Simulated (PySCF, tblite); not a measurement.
**1-bromoacenaphthylene: geometry, infrared bands, NMR shifts, spin-spin couplings and electronic excitations**

What infrared bands, NMR shifts, spin-spin couplings and electronic excitations should 1-bromoacenaphthylene (`BrC1=Cc2cccc3cccc1c23`) show?

Programs: tblite 0.8.0 and PySCF 2.14.0, with density-fitted response routines of our own. Each step states its level of theory. These are calculated values for one molecule in the gas phase, unless marked as measured. Atoms are numbered from 0 throughout.

## (1) Starting geometry

20 atoms, charge 0, multiplicity 1; geometry from: force field or distance geometry start.

Bonds of the start (Å): Br0–C1 1.82, C1–C2 1.36, C2–C3 1.44, C3–C4 1.38, C4–C5 1.40, C5–C6 1.41, C6–C7 1.40, C7–C8 1.41, C8–C9 1.42, C9–C10 1.41, C10–C11 1.38, C11–C12 1.37, C11–C1 1.47, C12–C3 1.38, C12–C7 1.39, C2–H13 1.08, C4–H14 1.09, C5–H15 1.09, C6–H16 1.09, C8–H17 1.09, C9–H18 1.08, C10–H19 1.08.

## (2) Geometry optimisation with GFN2-xTB

The job: settings as JSON, then the geometry in Å.

```
{"job": {"kind": "relax", "xc": "GFN2-xTB", "basis": "xTB"}, "charge": 0, "multiplicity": 1}
Br    -2.872100     2.939800    -0.673400
C     -1.366100     1.951200    -0.425500
C     -0.080000     2.381200    -0.419500
C      0.772800     1.246400    -0.184300
C      2.143600     1.094900    -0.068700
C      2.662300    -0.185600     0.173300
C      1.821700    -1.302000     0.321600
C      0.430500    -1.149600     0.227100
C     -0.567300    -2.145000     0.342000
C     -1.937000    -1.794000     0.210200
C     -2.327500    -0.466900    -0.049100
C     -1.348000     0.502800    -0.161700
C     -0.035300     0.141300    -0.017800
H      0.262600     3.391300    -0.582400
H      2.803700     1.957300    -0.186800
H      3.741700    -0.315300     0.270000
H      2.254700    -2.279800     0.522900
H     -0.300700    -3.181100     0.536200
H     -2.693900    -2.562300     0.305100
H     -3.370900    -0.214000    -0.142100
```

On the command line:

```console
$ OMP_NUM_THREADS=1 python probes_run.py task.json out
```

This one command runs all jobs of the session in turn.

Log:

```text
step      E/eV     max force
  0    -906.73253    2.320
  1    -906.88870    0.640
  2    -906.91092    0.280
  3    -906.91930    0.234
  4    -906.92436    0.218
  5    -906.92764    0.182
  6    -906.93169    0.143
  7    -906.93434    0.136
  8    -906.93568    0.068
  9    -906.93621    0.064
 10    -906.93656    0.045
 11    -906.93686    0.040
 12    -906.93706    0.032
 13    -906.93719    0.032
 14    -906.93732    0.033
 15    -906.93743    0.026
 16    -906.93750    0.019
 17    -906.93752    0.013
 18    -906.93754    0.008
```

Along the way:

```tsv
step	energy from step 0 (eV)	largest force (eV/Å)
0	0.0000	2.3200
1	-0.1562	0.6398
2	-0.1784	0.2798
3	-0.1868	0.2337
4	-0.1918	0.2177
5	-0.1951	0.1820
6	-0.1992	0.1434
7	-0.2018	0.1360
8	-0.2032	0.0677
9	-0.2037	0.0644
10	-0.2040	0.0449
11	-0.2043	0.0399
12	-0.2045	0.0322
13	-0.2047	0.0323
14	-0.2048	0.0335
15	-0.2049	0.0260
16	-0.2050	0.0189
17	-0.2050	0.0127
18	-0.2050	0.0083
```

Close pairs (by a distance rule), those that changed most:

```tsv
bond	before (Å)	after (Å)	change (Å)
Br0–C1	1.818	1.883	+0.064
C8–C9	1.420	1.375	-0.045
C11–C12	1.369	1.410	+0.041
C3–C12	1.379	1.414	+0.035
C5–C6	1.405	1.374	-0.031
C1–C11	1.472	1.456	-0.016
C2–C3	1.439	1.453	+0.014
C6–C7	1.403	1.416	+0.013
```

The next job starts from the end point, and lists it.

## (3) Infrared spectrum with GFN2-xTB

The job: settings as JSON, then the geometry in Å.

```
{"job": {"kind": "ir", "xc": "GFN2-xTB", "basis": "xTB"}, "charge": 0, "multiplicity": 1}
Br    -2.913318     2.962911    -0.680868
C     -1.356832     1.937862    -0.415382
C     -0.081739     2.398952    -0.426438
C      0.807564     1.276822    -0.179782
C      2.164624     1.094985    -0.072386
C      2.648915    -0.204386     0.182040
C      1.829253    -1.297975     0.327161
C      0.425242    -1.149487     0.223471
C     -0.583103    -2.135339     0.341099
C     -1.907355    -1.790568     0.209540
C     -2.335846    -0.472063    -0.044473
C     -1.380080     0.503416    -0.164521
C     -0.023362     0.143139    -0.027175
H      0.226821     3.414914    -0.588266
H      2.861535     1.913763    -0.175645
H      3.718227    -0.337332     0.266459
H      2.252525    -2.272978     0.521208
H     -0.306876    -3.161805     0.535150
H     -2.661291    -2.558851     0.304090
H     -3.390050    -0.255300    -0.138318
```

Log:

```text
mode    cm-1     km/mol
  1      88.9      0.09
  2     131.1      0.81
  3     152.8      1.84
  4     196.2      0.20
  5     262.5      1.13
  6     269.7      2.29
  7     365.0      1.06
  8     415.4      0.07
  9     427.4      0.97
 10     494.0      0.84
 11     508.1      1.15
 12     541.5      0.17
 13     543.1      1.75
 14     588.4      0.27
 15     620.9      0.06
 16     683.0      0.39
 17     723.7      1.12
 18     736.4      0.66
 19     770.1      0.04
 20     796.7      0.40
 21     804.1      6.24
 22     821.1     39.99
 23     871.2      8.78
 24     890.6      0.04
 25     895.6      0.00
 26     921.3      0.05
 27     927.8      0.01
 28    1043.6     19.09
 29    1053.3      6.15
 30    1081.6      2.75
 31    1097.1      0.67
 32    1174.2     11.83
 33    1183.2      1.44
 34    1198.0      0.88
 35    1232.5      5.20
 36    1248.5     14.93
 37    1252.8     18.30
 38    1341.4      1.57
 39    1377.3      1.78
 40    1391.7      0.39
 41    1444.4     30.93
 42    1448.8     50.13
 43    1481.1      2.21
 44    1507.2     15.95
 45    1590.9      3.26
 46    1610.2      4.38
 47    1616.4      6.00
 48    3072.2      4.93
 49    3074.5      0.41
 50    3080.7      4.45
 51    3082.2     69.31
 52    3088.4     81.71
 53    3090.5     20.85
 54    3149.4     17.70
```

Which atoms move in the most intense modes:

```tsv
cm⁻¹	km/mol	atoms
821	40.0	H13 41 %, C2 12 %
1044	19.1	C1 20 %, C6 11 %
1253	18.3	C2 17 %, C3 12 %, H15 12 %, C4 11 %
1444	30.9	C6 17 %, C5 14 %, C9 13 %, C12 13 %
1449	50.1	C12 23 %, C10 14 %, C3 14 %, C11 13 %
3082	69.3	H19 39 %, H17 26 %, H14 12 %, H16 11 %
3088	81.7	H14 31 %, H15 30 %, H16 15 %
3090	20.9	H18 37 %, H19 26 %, H17 15 %
```

## (4) Relaxing the molecule at PBE0-D3(BJ)/def2-SVP

The job: settings as JSON, then the geometry in Å.

```
{"job": {"xc": "PBE0", "basis": "def2-SVP", "d3": "d3bj", "grid": 1, "shake": 0.01, "kind": "geom"}, "charge": 0, "multiplicity": 1}
Br    -2.892910     2.937350    -0.676690
C     -1.362510     1.933340    -0.417540
C     -0.101940     2.396630    -0.435090
C      0.840790     1.279080    -0.183310
C      2.161810     1.088300    -0.082940
C      2.645010    -0.199570     0.179650
C      1.838830    -1.299970     0.327400
C      0.440700    -1.144040     0.218420
C     -0.584930    -2.129930     0.360450
C     -1.910050    -1.793000     0.219560
C     -2.344710    -0.474980    -0.035650
C     -1.374280     0.504330    -0.157820
C     -0.051640     0.153350    -0.036770
H      0.210130     3.417680    -0.581260
H      2.857090     1.903000    -0.175380
H      3.717700    -0.323280     0.273930
H      2.254460    -2.261860     0.519150
H     -0.316130    -3.155960     0.540980
H     -2.663440    -2.566680     0.306380
H     -3.414990    -0.248400    -0.133400
```

Log:

```text
step   0  E = -3034.18605200  max force = 0.074566
step   1  E = -3034.19401262  max force = 0.012251
step   2  E = -3034.19426547  max force = 0.002540
step   3  E = -3034.19427790  max force = 0.001767
step   4  E = -3034.19428916  max force = 0.001398
step   5  E = -3034.19429744  max force = 0.000480
step   6  E = -3034.19429914  max force = 0.000367
optimisation converged
```

Run time: 4.8 min. Hardware: 1 thread of Arm Neoverse V1, shared host; peak memory 1.4 GiB.

Relaxation path:

```tsv
step	energy from step 0 (eV)	largest force component (eV/Å)
0	0.0000	3.8343
1	-0.2166	0.6300
2	-0.2235	0.1306
3	-0.2238	0.0909
4	-0.2241	0.0719
5	-0.2244	0.0247
6	-0.2244	0.0189
```

Distances of close pairs at the start and the end, largest changes first:

```tsv
bond	before (Å)	after (Å)	change (Å)
C3–C4	1.338	1.381	+0.042
C11–C12	1.374	1.412	+0.038
C3–C12	1.444	1.416	-0.028
C6–H16	1.065	1.093	+0.028
C4–C5	1.400	1.423	+0.023
C1–C2	1.343	1.365	+0.022
C4–H14	1.075	1.093	+0.018
C2–C3	1.484	1.466	-0.018
```

The next job starts from the end point, and lists it.

```tsv
at the end point	value
point group (found at 0.08 Å tolerance)	Cs
rotational constants (GHz, main isotopes)	1.267, 0.399, 0.304
dipole moment (D)	1.82
```

## (5) Shielding tensors: PBE0/pcSseg-1

The job: settings as JSON, then the geometry in Å.

```
{"job": {"kind": "nmr", "xc": "PBE0", "basis": "pcSseg-1"}, "charge": 0, "multiplicity": 1}
Br    -4.502977     3.413442    -1.218684
C     -2.954797     2.405545    -0.961916
C     -1.672483     2.874215    -0.969394
C     -0.778167     1.738213    -0.728473
C      0.586747     1.557605    -0.622335
C      1.086327     0.248617    -0.373831
C      0.260475    -0.851954    -0.233933
C     -1.151646    -0.697247    -0.339007
C     -2.156898    -1.698467    -0.227621
C     -3.492740    -1.359960    -0.359962
C     -3.922651    -0.027908    -0.608059
C     -2.965689     0.957462    -0.719031
C     -1.606510     0.599243    -0.582670
H     -1.372209     3.908985    -1.127314
H      1.286724     2.390765    -0.724348
H      2.167351     0.112769    -0.290825
H      0.690150    -1.838767    -0.043400
H     -1.873312    -2.736814    -0.037077
H     -4.249176    -2.143243    -0.271094
H     -4.987334     0.198303    -0.706315
```

Method: GIAO PBE0/pcSseg-1 NMR shielding, non-relativistic, gas phase.

Log:

```text
coarse grid: 86800 points
cycle   1  E = -3034.4153105154  dE =  1.437e+00  |g| = 7.798e-01  |ddm| = 5.395e+00
cycle   2  E = -3034.4005043877  dE =  1.481e-02  |g| = 5.939e-01  |ddm| = 1.340e+00
cycle   3  E = -3034.4469648071  dE = -4.646e-02  |g| = 2.642e-01  |ddm| = 9.219e-01
cycle   4  E = -3034.4638589916  dE = -1.689e-02  |g| = 8.865e-02  |ddm| = 3.788e-01
cycle   5  E = -3034.4657830599  dE = -1.924e-03  |g| = 2.149e-02  |ddm| = 1.209e-01
cycle   6  E = -3034.4658980021  dE = -1.149e-04  |g| = 7.233e-03  |ddm| = 3.200e-02
cycle   7  E = -3034.4659115962  dE = -1.359e-05  |g| = 2.129e-03  |ddm| = 1.008e-02
cycle   8  E = -3034.4659126319  dE = -1.036e-06  |g| = 1.040e-03  |ddm| = 3.399e-03
final grid: 185176 points
cycle   9  E = -3034.4659843024  dE =  8.745e-07  |g| = 2.117e-03  |ddm| = 5.065e-03
cycle  10  E = -3034.4659798944  dE =  4.408e-06  |g| = 4.509e-03  |ddm| = 7.757e-03
cycle  11  E = -3034.4659854941  dE = -5.600e-06  |g| = 3.279e-04  |ddm| = 5.376e-03
cycle  12  E = -3034.4659855228  dE = -2.865e-08  |g| = 3.855e-05  |ddm| = 3.641e-04
cycle  13  E = -3034.4659855231  dE = -3.924e-10  |g| = 1.006e-05  |ddm| = 5.367e-05
converged SCF energy = -3034.4659855231

GIAO shielding tensors (ppm)
atom      isotropic    diamagn.    paramagn.     s11        s22        s33       span
  0 Br    2204.942    3119.134    -914.192   1637.032   2152.989   2824.806   1187.775
  1 C       42.449     256.260    -213.811    -44.295     72.046     99.597    143.891
  2 C       48.110     244.315    -196.206    -47.950     66.829    125.451    173.402
  3 C       42.306     252.286    -209.981    -44.635     15.698    155.854    200.489
  4 C       54.594     250.932    -196.338    -35.649     28.321    171.110    206.758
  5 C       51.446     254.851    -203.405    -55.953     40.328    169.963    225.917
  6 C       50.818     252.600    -201.782    -50.093     37.510    165.038    215.130
  7 C       53.777     252.061    -198.284    -17.475    -14.801    193.609    211.084
  8 C       49.014     248.514    -199.499    -52.089     33.879    165.253    217.342
  9 C       51.696     255.035    -203.339    -55.320     39.895    170.512    225.831
 10 C       54.258     248.397    -194.139    -38.897     26.009    175.661    214.558
 11 C       42.041     251.951    -209.910    -39.084     17.309    147.898    186.982
 12 C       54.117     254.270    -200.153    -17.088      2.940    176.498    193.586
 13 H       24.123      29.039      -4.916     20.201     22.978     29.192      8.991
 14 H       23.597      30.785      -7.188     18.906     24.473     27.412      8.506
 15 H       23.648      31.279      -7.632     19.281     25.014     26.649      7.368
 16 H       23.430      32.553      -9.123     18.854     24.320     27.115      8.261
 17 H       23.326      31.123      -7.797     18.689     24.271     27.018      8.329
 18 H       23.540      27.642      -4.102     18.898     24.954     26.768      7.870
 19 H       23.271      29.388      -6.117     17.657     23.224     28.933     11.275
```

It took 2.1 min on 1 thread of Arm Neoverse V1, shared host; peak memory 1.7 GiB.

Shifts follow as δ = σ(reference) − σ, with reference shieldings (ppm) from runs at the same level and on the same kind of geometry: 1H TMS 31.27, 13C TMS 184.4, 79Br HBr 2584. The references are single molecules in the gas phase.

```tsv
atoms	environment	σ (ppm)	δ (ppm)	δ scaled to CDCl3
C11	substituted aromatic carbon	42.0	142.4	137.7
C3	substituted aromatic carbon	42.3	142.1	137.5
C1	fully substituted alkene carbon	42.4	142.0	124.0
C2	alkene CH	48.1	136.3	131.8
C8	aromatic CH	49.0	135.4	131.0
C6	aromatic CH	50.8	133.6	129.2
C5	aromatic CH	51.4	133.0	128.6
C9	aromatic CH	51.7	132.7	128.4
C7	ring-fusion aromatic carbon	53.8	130.6	126.3
C12	ring-fusion aromatic carbon	54.1	130.3	126.0
C10	aromatic CH	54.3	130.2	125.9
C4	aromatic CH	54.6	129.8	125.5
H19	hydrogen on an aromatic CH	23.27	8.00	7.79
H17	hydrogen on an aromatic CH	23.33	7.94	7.74
H16	hydrogen on an aromatic CH	23.43	7.84	7.64
H18	hydrogen on an aromatic CH	23.54	7.73	7.54
H14	hydrogen on an aromatic CH	23.60	7.67	7.48
H15	hydrogen on an aromatic CH	23.65	7.62	7.44
H13	hydrogen on an alkene CH	24.12	7.14	6.99
Br0	bromine bonded to C	2205	380	–
```

The scaled column applies a straight-line fit of computed shieldings to shifts measured in CDCl3, with any fitted terms for Cl, Br or S neighbours (root-mean-square error 0.21 ppm for H, 2.0 ppm for C).

Charges from the same density, by scheme (e):

```tsv
atoms	Mulliken	IAO	Hirshfeld	ESP fit
Br0	-0.09	0.04	0.00	0.01
C1	-0.25	-0.09	-0.01	-0.31
C2	0.09	-0.18	-0.07	-0.07
C3	-0.09	0.00	-0.01	0.03
C4	-0.04	-0.13	-0.03	-0.20
C5	-0.06	-0.15	-0.05	-0.13
C6	-0.05	-0.14	-0.04	-0.30
C7	-0.02	0.00	0.00	0.24
C8	-0.05	-0.13	-0.04	-0.35
C9	-0.06	-0.15	-0.05	-0.11
C10	-0.01	-0.13	-0.03	-0.21
C11	0.13	-0.01	-0.02	0.22
C12	-0.10	-0.02	-0.03	0.00
```

Mayer bond orders: Br0–C1 1.10, C1–C2 1.65, C2–C3 1.06, C3–C4 1.44, C4–C5 1.32, C5–C6 1.57, C6–C7 1.23, C7–C8 1.23, C8–C9 1.56, C9–C10 1.31, C10–C11 1.45, C11–C12 1.22, C11–C1 0.97, C12–C3 1.25, C12–C7 1.26.

Ring of atoms C1, C2, C3, C11, C12: NICS(0) 3.7, NICS(1) -1.0, NICS(1)zz 6.3 ppm (means of both faces).

Ring of atoms C3, C4, C5, C6, C7, C12: NICS(0) -6.8, NICS(1) -9.8, NICS(1)zz -22.6 ppm (means of both faces).

Ring of atoms C7, C8, C9, C10, C11, C12: NICS(0) -7.5, NICS(1) -10.4, NICS(1)zz -24.1 ppm (means of both faces).

(Part 1 of 2 ends here.)
